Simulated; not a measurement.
# Na2CS3: the cost of one run

Computed with an electronic-structure code (DFT PBE, scalar-relativistic, plane waves, PAW, unless a step's input says otherwise).

2 further runs of the same task are left out: 2 set aside as unsound or not needed. Runs told in other sessions of the task aren't counted.

**1. The structure to begin with**

It takes space group P-3m1 (No. 164, trigonal). Conventional cell: a = 5.889 Å, b = 5.889 Å, c = 4.832 Å, α = 90.00°, β = 90.00°, γ = 120.00°. Na (site symmetry 3m) has 3 S at 2.21 Å in its first shell of neighbours. Around C (site symmetry -3m) lie 6 Na at 3.54 Å. S (site symmetry 2/m) is surrounded by 2 Na at 2.21 Å.

As a file:

```cif
data_structure
_symmetry_space_group_name_H-M 'P 1'
_symmetry_Int_Tables_number 1
_cell_length_a 5.8894
_cell_length_b 5.8894
_cell_length_c 4.8318
_cell_angle_alpha 90.000
_cell_angle_beta 90.000
_cell_angle_gamma 120.000
_cell_volume 145.14
loop_
_atom_site_label
_atom_site_type_symbol
_atom_site_fract_x
_atom_site_fract_y
_atom_site_fract_z
_atom_site_occupancy
Na1 Na 0.66667 0.33333 0.29300 1
Na2 Na 0.33333 0.66667 0.70700 1
C1 C 0.00000 0.00000 0.50000 1
S1 S 0.50000 0.00000 0.00000 1
S2 S 0.00000 0.50000 0.00000 1
S3 S 0.50000 0.50000 0.00000 1
```

This is candidate A: CsAu3S2 type (P-3m1, No. 164).

(A quick probe on a coarse mesh, which set the mesh and smearing, is not shown.)

**3. A loose first relaxation (candidate A)**

Contents of input.yaml:

```yaml
crystal:
  lattice:
    - [5.8894414263, 0.0, 0.0]
    - [-2.9447207131, 5.1004058892, 0.0]
    - [0.0, 0.0, 4.8317766443]
  atoms:
    - { symbol: Na, position: [0.6666666667, 0.3333333333, 0.293] }
    - { symbol: Na, position: [0.3333333333, 0.6666666667, 0.707] }
    - { symbol: C, position: [0.0, 0.0, 0.5], spin: 1.96 }
    - { symbol: S, position: [0.5, 0.0, 0.0], spin: -0.15 }
    - { symbol: S, position: [0.0, 0.5, 0.0], spin: -0.15 }
    - { symbol: S, position: [0.5, 0.5, 0.0], spin: -0.15 }
basis:
  ecutwfc: 420
kpoints:
  mp_grid: { grid: [3, 3, 4] }
hamiltonian:
  xc: pbe
scf:
  occupations: { method: gaussian, width: 0.1 }
  lower_state_search: "off"
output:
  forces: true
  stress: true
  eigenvalues: true
  populations: true
magnetization:
  spin_polarized: true
relax:
  adjacent_minimum: "off"
  f_tol: 0.04
  max_steps: 70
  cell: { stress_tol: 0.4 }
```

Started as:

```console
dft run input.yaml --threads 1 --pin off --max-ram 2560MiB --backend cpu --events-out ev --progress --plain --runs-dir out
```

**Question.** How long does this run take on 1 thread of Arm Neoverse V1, shared host, and how much memory does it need?

About 61 s, with a peak of 0.41 GiB.
